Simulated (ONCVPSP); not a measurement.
**An ONCV potential for scandium, from input to tests**

Aim: build the potential from the settings below, then test how well it stands in for the atom: other configurations, scattering, ghost states and the plane-wave cutoff that it needs.

Method: ONCVPSP 4.0.1, PBEsol, scalar-relativistic.

### Step 1. The atom and the settings

Typed settings, in words:

| Item | Value |
| --- | --- |
| element | scandium (Sc, Z = 21) |
| type | optimised norm-conserving Vanderbilt (ONCV) |
| frozen core | [Ar] |
| valence charge | 3 |
| reference configuration | 3d1 4s2 |
| partial waves | 4s: rc 3.40 bohr, ncon 4, nbas 7, qcut 1.7 1/bohr, 2 projectors, debl 2.4 Ha; p scattering state at 0.39 Ha: rc 3.20 bohr, ncon 4, nbas 7, qcut 2.3 1/bohr, 3 projectors, debl 0.7 Ha; 3d: rc 2.95 bohr, ncon 3, nbas 8, qcut 5.7 1/bohr, 2 projectors, debl 1.8 Ha |
| local potential | polynomial inside 2.80 bohr (lpopt 5, dvloc0 0 Ha) |
| core correction | Teter function, fcfact 3.5, rcfact 1.8 |

The nodes and maxima of the atom's own shells, from an earlier all-electron run, set the scale for the radii.

All-electron outer shells of the reference configuration (PBEsol, scalar-relativistic, ld1.x):

```tsv
shell	level (eV)	outermost node (bohr)	outermost maximum (bohr)
3p	-33.55	0.39	0.97
4s	-4.19	1.33	3.10
3d	-3.25	–	1.10
4p	-1.45	1.49	4.03
```

### Step 2. Generating the potential

The input, Sc.dat:

```
# ATOM AND REFERENCE CONFIGURATION
# atsym  z   nc   nv     iexc    psfile
  Sc 21.00    5    2  -116133      upf
#
#   n    l    f
    1    0    2.00
    2    0    2.00
    2    1    6.00
    3    0    2.00
    3    1    6.00
    3    2    1.00
    4    0    2.00
#
# PSEUDOPOTENTIAL AND OPTIMIZATION
# lmax
    2
#
#   l,   rc,      ep,       ncon, nbas, qcut
    0    3.40    0.00    4    7    1.70
    1    3.20    0.39    4    7    2.30
    2    2.95    0.00    3    8    5.70
#
# LOCAL POTENTIAL
# lloc, lpopt,  rc(5),   dvloc0
    4    5    2.80    0.00
#
# VANDERBILT-KLEINMAN-BYLANDER PROJECTORs
# l, nproj, debl
    0    2    2.40
    1    3    0.70
    2    2    1.80
#
# MODEL CORE CHARGE
# icmod, fcfact, rcfact
    3    3.50    1.80
#
# LOG DERIVATIVE ANALYSIS
# epsh1, epsh2, depsh
   -2.00    5.00    0.02
#
# OUTPUT GRID
# rlmax, drl
    6.00    0.01
#
# TEST CONFIGURATIONS
# ncnf
    4
# nvcnf
#   n    l    f
    2
    3    2    1.00
    4    0    1.00
#
    2
    3    2    1.00
    4    0    0.00
#
    2
    3    2    1.00
    4    0    1.50
#
    3
    3    2    1.00
    4    0    0.00
    4    1    2.00
#
```

Command:

```console
$ oncvpsp.x < Sc.dat > Sc.out
```

What the program wrote to Sc.out (without the consistency checks and plot data):

```text
ONCVPSP  (Optimized Norm-Conservinng Vanderbilt PSeudopotential)
scalar-relativistic version 4.0.1

#   n    l    f        energy (Ha)
    1    0    2.00    -1.6138831E+02
    2    0    2.00    -1.7406981E+01
    2    1    6.00    -1.4257030E+01
    3    0    2.00    -2.0166598E+00
    3    1    6.00    -1.2328794E+00
    3    2    1.00    -1.1930309E-01
    4    0    2.00    -1.5391693E-01

Reference configufation results
  iterations    24
  all-electron total energy (Ha)   -7.63145478D+02

Begin loop to  construct optimized pseudo wave functions
and semi-local pseudopoentials for all angular momenta

   Wellstate for l =  0  n =  7
     eigenvalue =   2.2461
     asymptotic potential =   2.7461
     half-point radius =  5.6843

Calculating optimized projector #   1

 for l=   0

    Fraction of norm inside rc  0.466532
    Optimizing pswf for qcut=   1.70 a_B^-1,  ecut=   1.45 Ha
    Residual kinetic energy error=  3.03D-03 Ha

    Energy error per electron        Cutoff
         Ha          eV             Ha
         0.01000     0.27211        0.78
         0.00100     0.02721        3.34
         0.00010     0.00272        9.00
         0.00001     0.00027       11.27

Calculating optimized projector #   2

 for l=   0

    Fraction of norm inside rc  0.232834
    Optimizing pswf for qcut=   1.70 a_B^-1,  ecut=   1.45 Ha
    Residual kinetic energy error=  5.32D-01 Ha

    Energy error per electron        Cutoff
         Ha          eV             Ha
         0.01000     0.27211        7.96
         0.00100     0.02721       13.78
         0.00010     0.00272       16.45
         0.00001     0.00027       21.00

WARNING wellstate: moderately localized bound state found for n= 4 l=  1
WARNING scattering state with energy  0.05000000
WARNING will be used for the first projector

   Wellstate for l =  1  n =  5
     eigenvalue =   0.0500
     asymptotic potential =   0.5500
     half-point radius = 25.5118

   Wellstate for l =  1  n =  5
     eigenvalue =   0.7500
     asymptotic potential =   1.2500
     half-point radius =  5.0727

   Wellstate for l =  1  n =  6
     eigenvalue =   1.4500
     asymptotic potential =   1.9500
     half-point radius =  5.6078

Calculating optimized projector #   1

 for l=   1

    Fraction of norm inside rc  0.064326
    Optimizing pswf for qcut=   2.30 a_B^-1,  ecut=   2.65 Ha
    Residual kinetic energy error=  4.22D-05 Ha

    Energy error per electron        Cutoff
         Ha          eV             Ha
         0.01000     0.27211        0.33
         0.00100     0.02721        0.92
         0.00010     0.00272        2.27
         0.00001     0.00027        4.72

Calculating optimized projector #   2

 for l=   1

    Fraction of norm inside rc  0.356812
    Optimizing pswf for qcut=   2.30 a_B^-1,  ecut=   2.65 Ha
    Residual kinetic energy error=  9.41D-03 Ha

    Energy error per electron        Cutoff
         Ha          eV             Ha
         0.01000     0.27211        2.52
         0.00100     0.02721        8.88
         0.00010     0.00272       18.89
         0.00001     0.00027       23.14

Calculating optimized projector #   3

 for l=   1

    Fraction of norm inside rc  0.209661
    Optimizing pswf for qcut=   2.30 a_B^-1,  ecut=   2.65 Ha
    Residual kinetic energy error=  5.02D-02 Ha

    Energy error per electron        Cutoff
         Ha          eV             Ha
         0.01000     0.27211        6.44
         0.00100     0.02721       14.09
         0.00010     0.00272       24.27
         0.00001     0.00027       27.31

   Wellstate for l =  2  n =  6
     eigenvalue =   1.6807
     asymptotic potential =   2.1807
     half-point radius =  5.7435

Calculating optimized projector #   1

 for l=   2

    Fraction of norm inside rc  0.851678
    Optimizing pswf for qcut=   5.70 a_B^-1,  ecut=  16.25 Ha
    Residual kinetic energy error=  2.14D-07 Ha

    Energy error per electron        Cutoff
         Ha          eV             Ha
         0.01000     0.27211        9.06
         0.00100     0.02721       11.12
         0.00010     0.00272       12.85
         0.00001     0.00027       14.05

Calculating optimized projector #   2

 for l=   2

    Fraction of norm inside rc  0.228763
    Optimizing pswf for qcut=   5.70 a_B^-1,  ecut=  16.25 Ha
    Residual kinetic energy error=  8.93D-06 Ha

    Energy error per electron        Cutoff
         Ha          eV             Ha
         0.01000     0.27211       11.04
         0.00100     0.02721       13.13
         0.00010     0.00272       14.69
         0.00001     0.00027       17.38

Construct Vanderbilt / Kleinmman-Bylander projectors

B matrix Hermiticity error, ll=   0
   1   2    3.3204E-05

  Orthonormal projector coefficients  2.9261E+00  6.4789E-01

B matrix Hermiticity error, ll=   1
   1   2   -1.0411E-05
   1   3    1.6816E-05
   2   3    3.1390E-05

  Orthonormal projector coefficients -2.1096E+01  1.2411E+00  2.2827E-01

B matrix Hermiticity error, ll=   2
   1   2    4.7244E-05

  Orthonormal projector coefficients -3.4992E+00 -1.1616E+00

Model core correction analysis
  based on d2Exc/dn_idn_j

d2excae - all-electron derivatives

   -2.194361D-02   -1.194822D-02
   -1.194338D-02   -2.972291D-02

d2excps - pseudofunction derivatives with no core correction

   -8.274018D-02   -1.883413D-02
   -1.885709D-02   -3.005608D-02

rms 2nd derivative error    3.078778E-02

rmatch, rhocmatch    2.1953    0.1404

Teter function model core charge with specified parameters

d2excps - pseudofunction derivatives with core correction

   -5.219965D-02   -1.247517D-02
   -1.247851D-02   -2.257637D-02

rms 2nd derivative error    1.554884E-02

Pseudoatom total energy   -1.645966

Diagnostic tests using Vanderbilt-Kleinman-Bylander pseudopotentials
  1 or more projectors used as specified by nproj input data

   l    rcore       rmatch      e in        delta e   norm test  slope test

   0   3.4177669   3.5215377  -0.1539169  -0.0000002   1.0000037   1.0000086
   0   3.4177669   3.5215377   2.2460831   0.0000061   1.0000992   1.0000992

   1   3.2001081   3.2972703   0.0500000   0.0000005   1.0000331   1.0000331
   1   3.2001081   3.2972703   0.7500000   0.0000001   1.0000728   1.0000728
   1   3.2001081   3.2972703   1.4500000   0.0000073   1.0000857   1.0000857

   2   2.9606761   3.0505687  -0.1193031  -0.0000019   1.0000144   1.0000080
   2   2.9606761   3.0505687   1.6806969  -0.0000101   0.9999802   0.9999802

 Testing for bound ghosts
   n   l    E NL Schr. Eq   E Basis Diag.   E Cutoff

   1   0       -0.153917       -0.153399     16.01

       1                      -10.656550     29.38  WARNING - GHOST(-)
   2   1       -0.053312       -0.046153     29.38

   3   2       -0.119305       -0.119068     39.34

 Testing for highly-localized positive-energy ghosts
       l    <radius>/rc     E Basis Diag.   E Cutoff

       0        0.919601        2.571374     16.01  WARNING - GHOST(+)

       1        0.387528       10.453610     29.38  WARNING - GHOST(+)

Test configuration 0

   n   l     f        eae           eps        diff
   1   0  2.0000 -161.38831054
   2   0  2.0000  -17.40698134
   2   1  6.0000  -14.25702990
   3   0  2.0000   -2.01665979
   3   1  6.0000   -1.23287937
   3   2  1.0000   -0.11930309   -0.11930498   -1.89D-06
   4   0  2.0000   -0.15391693   -0.15391716   -2.26D-07

    Total energies and differences
      AE_ref= -7.63145478D+02  AE_tst= -7.63145478D+02  dif=  0.00D+00
      PS_ref= -1.64596614D+00  PS_tst= -1.64596614D+00  dif=  7.99D-15
      PSP excitation error= -7.99D-15

Test configuration 1

   n   l     f        eae           eps        diff
   1   0  2.0000 -161.65015024
   2   0  2.0000  -17.66458665
   2   1  6.0000  -14.51500318
   3   0  2.0000   -2.27426369
   3   1  6.0000   -1.49034561
   3   2  1.0000   -0.36674120   -0.37186467   -5.12D-03
   4   0  1.0000   -0.35725116   -0.36607811   -8.83D-03

    Total energies and differences
      AE_ref= -7.63145478D+02  AE_tst= -7.62891778D+02  dif=  2.54D-01
      PS_ref= -1.64596614D+00  PS_tst= -1.38894037D+00  dif=  2.57D-01
      PSP excitation error= -3.33D-03

Test configuration 2

   n   l     f        eae           eps        diff
   1   0  2.0000 -161.96445190
   2   0  2.0000  -17.97314694
   2   1  6.0000  -14.82404603
   3   0  2.0000   -2.58020028
   3   1  6.0000   -1.79505526
   3   2  1.0000   -0.65592361   -0.67281791   -1.69D-02

    Total energies and differences
      AE_ref= -7.63145478D+02  AE_tst= -7.62426852D+02  dif=  7.19D-01
      PS_ref= -1.64596614D+00  PS_tst= -9.04081657D-01  dif=  7.42D-01
      PSP excitation error= -2.33D-02

Test configuration 3

   n   l     f        eae           eps        diff
   1   0  2.0000 -161.51199894
   2   0  2.0000  -17.52874826
   2   1  6.0000  -14.37896444
   3   0  2.0000   -2.13872688
   3   1  6.0000   -1.35497198
   3   2  1.0000   -0.23709166   -0.23882405   -1.73D-03
   4   0  1.5000   -0.25277995   -0.25554165   -2.76D-03

    Total energies and differences
      AE_ref= -7.63145478D+02  AE_tst= -7.63044107D+02  dif=  1.01D-01
      PS_ref= -1.64596614D+00  PS_tst= -1.54400727D+00  dif=  1.02D-01
      PSP excitation error= -5.88D-04

Test configuration 4

   n   l     f        eae           eps        diff
   1   0  2.0000 -161.48158603
   2   0  2.0000  -17.49752088
   2   1  6.0000  -14.34762928
   3   0  2.0000   -2.10848611
   3   1  6.0000   -1.32405033
   3   2  1.0000   -0.19892923   -0.20360738   -4.68D-03
   4   1  2.0000   -0.09178419   -0.09254999   -7.66D-04

    Total energies and differences
      AE_ref= -7.63145478D+02  AE_tst= -7.62936592D+02  dif=  2.09D-01
      PS_ref= -1.64596614D+00  PS_tst= -1.43356795D+00  dif=  2.12D-01
      PSP excitation error= -3.51D-03
```

It took 7.3 s on 1 thread of Intel Xeon Platinum 8259CL at 2.50GHz, shared host.

The projector energies used in the p channel were 0.050, 0.750, 1.450 Ha; the program set a typed value aside.

All-electron and pseudo partial waves u(r) = r·R(r), from the program's wave files:

```csv
r (bohr),3d AE,3d PS,4s AE,4s PS
0.170,0.0788,0.0062,0.1208,0.0204
0.340,0.2773,0.0463,0.0837,0.0428
0.510,0.4664,0.1401,-0.1096,0.0687
0.680,0.6006,0.2846,-0.2324,0.0981
0.850,0.6774,0.4563,-0.2501,0.1300
1.020,0.7084,0.6202,-0.1914,0.1632
1.190,0.7080,0.7435,-0.0920,0.1967
1.360,0.6882,0.8069,0.0219,0.2307
1.530,0.6571,0.8088,0.1341,0.2661
1.700,0.6203,0.7630,0.2359,0.3044
1.870,0.5814,0.6906,0.3234,0.3464
2.040,0.5427,0.6124,0.3958,0.3915
2.210,0.5053,0.5422,0.4536,0.4376
2.380,0.4701,0.4856,0.4982,0.4811
2.550,0.4373,0.4419,0.5311,0.5183
2.720,0.4067,0.4074,0.5536,0.5464
2.890,0.3781,0.3781,0.5670,0.5641
3.060,0.3514,0.3514,0.5725,0.5718
3.230,0.3265,0.3265,0.5714,0.5714
3.400,0.3031,0.3031,0.5648,0.5648
3.570,0.2812,0.2812,0.5535,0.5535
3.740,0.2608,0.2608,0.5386,0.5386
3.910,0.2416,0.2416,0.5207,0.5207
4.080,0.2236,0.2236,0.5006,0.5006
4.250,0.2068,0.2068,0.4789,0.4789
4.420,0.1911,0.1911,0.4560,0.4560
```

Densities times 4π (e/bohr³); a dash where the program caps the true core:

```csv
r (bohr),pseudo valence,true core,model core
0.170,0.03005,–,0.4887
0.510,0.1118,–,0.4663
0.850,0.3349,–,0.4244
1.190,0.445,–,0.3681
1.530,0.34,1.578,0.3038
1.870,0.205,0.464,0.2382
2.210,0.1386,0.1331,0.1769
2.550,0.1127,0.03834,0.1241
2.890,0.09332,0.0112,0.08173
3.230,0.0728,0.003321,0.05027
3.570,0.05429,0.0009955,0.02862
3.910,0.03929,0.0003015,0.01489
4.250,0.02776,9.202e-05,0.006954
```

### Step 3. The configuration tests of the same run

Excitation and ionisation energies from 3d1 4s2, with the error of the potential.

```tsv
valence configuration	charge	ΔE all-electron (eV)	error AE − PS (meV)
3d1 4s1	+1	6.903	-91
3d1 4s0	+2	19.554	-634
3d1 4s1.5	+0.5	2.758	-16
3d1 4s0 4p2	0	5.684	-96
```

### Step 4. Scattering by logarithmic derivatives

Taken from the files of the generation run. The phase is arctan(r·R′/R) of the radial function R, unwrapped, with energies in Ha. A pole is an energy at which the radial function vanishes at the test radius. The pseudo phase is shifted by a multiple of π to meet the all-electron one at the reference energy. Levels narrower than the energy grid can be missing from the poles. The last column is the largest difference on the grid between −0.5 and +0.5 Ha.

| channel | radius (bohr) | reference (Ha) | poles AE | poles PS | window around the reference with phases within 0.05 rad (Ha) | largest difference near zero (rad) |
| --- | --- | --- | --- | --- | --- | --- |
| s | 3.46 | -0.15 | 0.35, 2.65 | 0.34, 2.54, 2.92 | below 0.9 | 0.006 |
| p | 3.24 | 0.05 | -1.22, 0.85, 3.54 | 0.85, 2.83 | -1.1 to 1.9 | 0.003 |
| d | 3.00 | -0.12 | -0.01, 1.73, 4.70 | -0.01, 1.73 | below 0.3 | 0.054 |

Phases (rad) along the scan:

```csv
E (Ha),d AE,d PS,p AE,p PS
-1.98,1.370,1.370,1.372,-1.760
-1.62,1.344,1.345,1.339,-1.787
-1.26,1.305,1.306,1.026,-1.828
-0.90,1.238,1.240,-1.890,-1.901
-0.54,1.073,1.079,-2.065,-2.069
-0.18,-0.620,-0.615,-2.770,-2.772
0.18,-1.907,-1.889,-4.240,-4.240
0.54,-3.091,-2.958,-4.590,-4.590
0.90,-4.320,-4.296,-4.729,-4.729
1.26,-4.573,-4.569,-4.848,-4.848
1.62,-4.686,-4.686,-5.094,-5.095
1.98,-4.772,-4.770,-6.742,-6.805
2.34,-4.885,-4.866,-7.581,-7.625
2.70,-5.205,-5.051,-7.729,-7.799
3.06,-7.079,-5.851,-7.796,-8.010
3.42,-7.614,-7.306,-7.841,-10.479
3.78,-7.735,-7.599,-7.879,-10.824
4.14,-7.794,-7.700,-7.923,-10.893
4.50,-7.835,-7.753,-7.988,-10.928
4.86,-7.869,-7.787,-8.148,-10.950
```

### Step 5. Convergence and ghost test

From the same output: the cutoffs (Ha) at which the residual kinetic energy of the hardest occupied pseudo-wave falls to 1 and 0.1 mHa per electron are 11 Ha and 13 Ha.

The program's own ghost test: GHOST(-) flagged for p at -290.0 eV; GHOST(+) flagged for s at 70.0 eV, p at 284.5 eV.

Cutoff (Ha) at which the first wave of each channel reaches a given error (Ha per electron):

```csv
error,s,p,d
1.0e-02,0.8,0.3,9.1
3.2e-03,1.5,0.5,10.2
1.0e-03,3.3,0.9,11.1
3.2e-04,7.5,1.6,12.1
1.0e-04,9.0,2.3,12.9
3.2e-05,10.2,2.8,13.4
1.0e-05,11.3,4.7,14.0
```

### Step 6. Outcome

| quantity | value |
| --- | --- |
| cutoffs for 1 and 0.1 mHa per electron, occupied waves | 11 Ha and 13 Ha |
| bound ghosts | p at -289.98 eV |
| GHOST(+) flags | s at 70 eV, p at 284 eV |
| largest test error (AE − PS) | -634 meV, for 3d1 4s0 |
| largest phase difference near zero energy, channels read | 0.054 rad |
| rms error of d²Exc/dn², without and with the model core | 30.79 and 15.55 mHa |
| projector energies reset by the program | p: 0.050, 0.750, 1.450 Ha |

**Reading.** A bound ghost (p) makes it unfit for use: electrons can fall into a state that the atom doesn't have. The worst unpolarised test, 3d1 4s0, is off by 634 meV on 19.6 eV; by total energies transferability rates as poor. It counts as soft on the atom at that tolerance, with 11 Ha needed at the looser tolerance. At the looser tolerance the 3d wave is the slowest; 4s needs 3 Ha. Near zero energy the largest phase difference among the channels read is 0.05 rad, in the d channel. The program also flags highly localised states, GHOST(+) (s, p). All of this concerns the isolated atom, not yet a solid.
